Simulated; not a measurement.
# ScAs: stress in a strained cell, part 2 of 2

Aim: deform ScAs (equal xy, yz and zx engineering shear strains of -2 %) and compute stress, forces and field gradients with LAPW, PAW and all-electron datasets made for the crystal.

DFT PBE; a cell built from a prototype (rocksalt type), not taken from measurement. «Crystal datasets» are all-electron PAW datasets made for this crystal. The steps go on from the part before.

## 5. All-electron PAW on datasets made for the crystal

input.yaml reads:

```yaml
crystal:
  lattice:
    - [-0.0548410777, 2.7146333447, 2.7146333447]
    - [2.7146333447, -0.0548410777, 2.7146333447]
    - [2.7146333447, 2.7146333447, -0.0548410777]
  atoms:
    - { symbol: Sc, position: [0.0, 0.0, 0.0] }
    - { symbol: As, position: [0.5, 0.5, 0.5] }
kpoints:
  mp_grid: { grid: [13, 13, 13] }
scf:
  occupations: { method: fermi_dirac, width: 0.03 }
hamiltonian:
  xc: pbe
  pseudopotentials: { kind: all_electron, datasets: crystal }
output:
  forces: true
  stress: true
  eigenvalues: true
  efg: { contact_densities: true }
```

Command:

```bash
> dft run input.yaml --threads 1 --pin off --max-ram 2048MiB --backend cpu --events-out ev --progress --plain --runs-dir out
```

What it wrote:

```text
hamiltonian.pseudopotentials.datasets: crystal makes datasets for this crystal and solves the spheres of its atoms anew in each pass: cutoff 240.0 eV, the density's 960.0 eV; for an error of 0.50 meV an atom under PBE, 1.0 meV for the cell; an energy difference from a run of another recipe may be off by several times the error for the cell, under r2SCAN by more, where some 0.1 meV an atom stays at smaller errors; Sc in spheres of 1.376 Å, 11 of its electrons in bands; As in spheres of 1.365 Å, 5 of its electrons in bands, 10 on its site; only band paths and densities of states list, in semicore columns, the levels of the semicore shells that are solved separately: 3d of As
Engine: dft
Pseudopotentials: kind: all_electron
Pseudopotential: Sc, paw, valence charge 11, recommended cutoff 240 eV (normal), Koelling and Harmon's equation, gaussian nucleus
Pseudopotential: As, paw, valence charge 15, recommended cutoff 240 eV (normal), Koelling and Harmon's equation, gaussian nucleus
Functional definition: PBE
  parameter kappa = 0.804
  parameter beta = 0.06672455060314922
  exchange = pbe_x(kappa = kappa, mu = beta*pi^2/3)
  correlation = pbe_c(beta = beta)
Crystal: 2 atoms, lattice volume = 41.222 Å³
Basis set: ecut = 240 eV, 337 PW (Γ), exchange–correlation on 40×40×40 points (8 copies of the dense FFT grid, shifted against one another)
Bands: 12, of which v1, the nominal top of the filled ones, is band 8 counted from 1 (7 counted from 0)
Symmetry: 12 space group operations
Space group: R-3m (ITA 166), of the structure as read, at distance tolerance 3.5e-5 Å
k-points: 231 of 2197
Non-local potential: Sc, projectors of the file, l = 0: 3, l = 1: 2, l = 2: 2
Non-local potential: As, projectors of the file, l = 0: 1, l = 1: 1
PAW form: soft (Blöchl's): semilocal exchange-correlation on the pseudo side does not see the compensation charge
PAW one-centre angular grid: Sc, 590 points (default); XC on its mesh's 1957 points in the sphere
PAW one-centre angular grid: As, 110 points (default); XC on its mesh's 1907 points in the sphere
Initial density: superposition of atomic densities (neutral atoms: chi_scale 0, normalization atom)
Initial wavefunctions: pseudopotential atomic-orbital guess
Functional: x = pbe(κ = 0.804, μ = 0.2195149727645171), c = pbe(β = 0.06672455060314922)
iter 1 solved again at ethr=7.81e-3 eV; its pass at ethr=1.00e-1 eV (dr2=1.25e0 eV) is discarded
SCF iter   1: F=—  HF=-82322.463071 eV  |F-HF|=—  |Δ(HF+E_count)|=         —  Δρ=4.12e-2  dr2=1.21e0  ethr=7.81e-3  ⟨swp⟩=3.1  Hψ=14961  notcnv=0
preconditioner: auto → Kerker (q_TF=auto, 2.330 Å⁻¹)  [metal: Δε(μ)=0.048 eV  Ē_g=7.533 eV  σ=0.030 eV  W_gap=0.35  n_scr=14 (ndim 8)  ℏωp=16.4 eV  f_vac=0.000  D(μ)=0.21/eV (n_scr^D=0)]
SCF iter   2: F=—  HF=-82322.230778 eV  |F-HF|=—  |Δ(HF+E_count)|=   2.32e-1  Δρ=1.92e-2  dr2=2.23e-1  ethr=7.56e-3  ⟨swp⟩=3.5  Hψ=6604  notcnv=0  defer=5
iter 3 solved again at ethr=8.53e-5 eV; its pass at ethr=1.40e-3 eV (dr2=1.36e-2 eV) is discarded
SCF iter   3: F=—  HF=-82322.224761 eV  |F-HF|=—  |Δ(HF+E_count)|=   6.02e-3  Δρ=7.36e-3  dr2=1.42e-2  ethr=8.53e-5  ⟨swp⟩=2.8  Hψ=14681  notcnv=0  defer=48
SCF iter   4: F=—  HF=-82322.235441 eV  |F-HF|=—  |Δ(HF+E_count)|=   1.07e-2  Δρ=2.24e-3  dr2=1.75e-3  ethr=8.53e-5  ⟨swp⟩=2.3  Hψ=5619  notcnv=0  defer=30
SCF iter   5: F=—  HF=-82322.236568 eV  |F-HF|=—  |Δ(HF+E_count)|=   1.13e-3  Δρ=8.77e-4  dr2=4.68e-4  ethr=1.09e-5  ⟨swp⟩=3.4  Hψ=6444  notcnv=0  defer=11
SCF iter   6: F=—  HF=-82322.236611 eV  |F-HF|=—  |Δ(HF+E_count)|=   4.31e-5  Δρ=2.90e-4  dr2=4.89e-5  ethr=2.93e-6  ⟨swp⟩=2.5  Hψ=6697  notcnv=0  defer=27
SCF iter   7: F=—  HF=-82322.236627 eV  |F-HF|=—  |Δ(HF+E_count)|=   1.64e-5  Δρ=6.89e-5  dr2=1.50e-6  ethr=3.05e-7  ⟨swp⟩=3.8  Hψ=5891  notcnv=0  defer=6
SCF iter   8: F=—  HF=-82322.236628 eV  |F-HF|=—  |Δ(HF+E_count)|=   5.60e-7  Δρ=2.14e-5  dr2=2.79e-7  ethr=9.37e-9  ⟨swp⟩=3.3  Hψ=5286  notcnv=0  defer=6
SCF iter   9: F=-82322.236628 eV  HF=-82322.236628 eV  |F-HF|=7.55e-9  |Δ(HF+E_count)|=   3.32e-9  Δρ=4.90e-6  dr2=1.08e-8  ethr=1.74e-9  ⟨swp⟩=3.3  Hψ=5236  notcnv=0  defer=6
SCF 1 converged in 9 iterations: F = -82322.236627 eV  dr2 = 1.08e-8
  Residual-converged pass: ⟨swp⟩=4.6  Hψ=8351  notcnv=0  max |occ|·‖R‖ = 5.2e-6 eV (tolerance 5.3e-6 eV)  dr2=1.36e-8  dr2_onsite=2.02e-8  max |Δocc| = 2.0e-8
SCF converged after 9 iterations
Free energy (F): -82322.236627 eV
Harris-Foulkes:  -82322.236627 eV  (|F-HF|=7.55e-9)
Internal energy: -82322.235649 eV  (E = F + TS)
E sigma→0 (E₀):  -82322.236138 eV
Entropy (-TS):   -0.000978 eV (-0.489 meV/atom)
Past the cutoff: the bands carry plane waves up to 1.75 times it, of which those up to 1.5 times it add -0.000250 eV an atom, each by itself; the spheres take 0.000095 eV an atom off the energy for waves past 1.75 times it
By the cutoff:   a pressure is off by up to 0.005 GPa (1.2 times the spheres' own share and the shells' term, over an atom's volume, and 0.004 GPa: a bound that held against runs at twice the plane waves)
Past the cutoffs: a stress includes 0.0029 GPa for waves and charges beyond them, in addition to the slope of what the spheres take
In the spheres:  the bands' charges fall short by 3.0e-6 e at most (sound up to 1e-3), those of shells solved beside the bands by 6.3e-7 e (sound up to 5e-4)
Fermi energy:    11.443570 eV
--- Per-component energies (eV) ---
  The terms above E_closure are by the made datasets' own strengths, without shells solved beside the bands.
--- Forces (eV/Å), atoms counted from 1 ---
  atom   1  Sc    -0.00000000     0.00000000     0.00000000
  atom   2  As     0.00000000     0.00000000    -0.00000000
  max |Σ_I F_I| component: 4.14e-30 eV/Å
--- Stress (GPa, compression-positive) ---
       -0.016298       0.809974       0.809974
        0.809974      -0.016298       0.809974
        0.809974       0.809974      -0.016298
  P = ⅓ Tr σ = -0.0163 GPa (-0.163 kbar)
  It holds what live shells' own plane waves past their cutoff add
--- PAW observables at the nuclei: V_zz in 10²¹ V/m², potentials from the cell's mean, atoms counted from 1 ---
  atom   1  Sc V_zz =    +0.092476   η = 0.0000   by run symmetry: allowed
            electrostatic potential = -2369.869027 V   contact ρ = 48600.974864 e/Å³
  atom   2  As V_zz =    +0.071722   η = 0.0000   by run symmetry: allowed
            electrostatic potential = -4517.135405 V   contact ρ = 235561.358971 e/Å³
--- Band table (eV; the first three rows and the last of 231) ---
  k-point 0: bands = ["-38.1478", "-16.7427", "-16.7427", "-16.7420", "-0.1355", "12.2776", "12.2776", "12.3926", "12.3926", "12.5385"]
  k-point 1: bands = ["-38.1474", "-16.7477", "-16.7427", "-16.7423", "-0.0668", "11.4205", "11.6652", "11.8510", "12.5447", "12.6549"]
  k-point 2: bands = ["-38.1463", "-16.7619", "-16.7429", "-16.7428", "0.1329", "10.2583", "10.9845", "11.1639", "12.7258", "12.8352"]
  k-point 230: bands = ["-38.1398", "-16.8351", "-16.7506", "-16.7477", "1.5866", "6.7882", "9.3281", "9.4232", "13.8947", "13.9608"]
```

Wall time 26 s (1 thread of Arm Neoverse V2, shared host).

Result: pressure -0.02 GPa; no gap; Vzz Sc1 0.09 (η = 0.00), As2 0.07 (η = 0.00) (10²¹ V/m²).

## 6. Side by side

Stress (GPa, compression positive):

```csv
method,xx,yy,zz,yz,xz,xy
LAPW,-0.01,-0.01,-0.01,0.81,0.81,0.81
PAW,-0.02,-0.02,-0.02,0.81,0.81,0.81
crystal datasets,-0.02,-0.02,-0.02,0.81,0.81,0.81
```

```
          method  pressure (GPa)  Vzz Sc1 (10²¹ V/m²)  Vzz As2 (10²¹ V/m²)  SCF cycles, all passes   time
            LAPW           -0.01                    –                    –                      10   36 s
             PAW           -0.02                 0.09                 0.07                       6  9.8 s
crystal datasets           -0.02                 0.09                 0.07                       9   26 s
```

## 7. What came out

This closing draws on all 2 parts.

```
                                 quantity                                              value
                                 pressure  LAPW -0.01, PAW -0.02, crystal datasets -0.02 GPa
largest shear or deviatoric stress (LAPW)                                           0.81 GPa
```

**Reading.** The largest part of the stress beyond the pressure is 0.81 GPa in size; the atoms are carried along and not relaxed. No run of the undeformed cell stands beside it, so the pressure holds what the given cell had before the change. PAW: stress within 0.01 GPa of LAPW. Crystal datasets: stress within 0.01 GPa of LAPW.
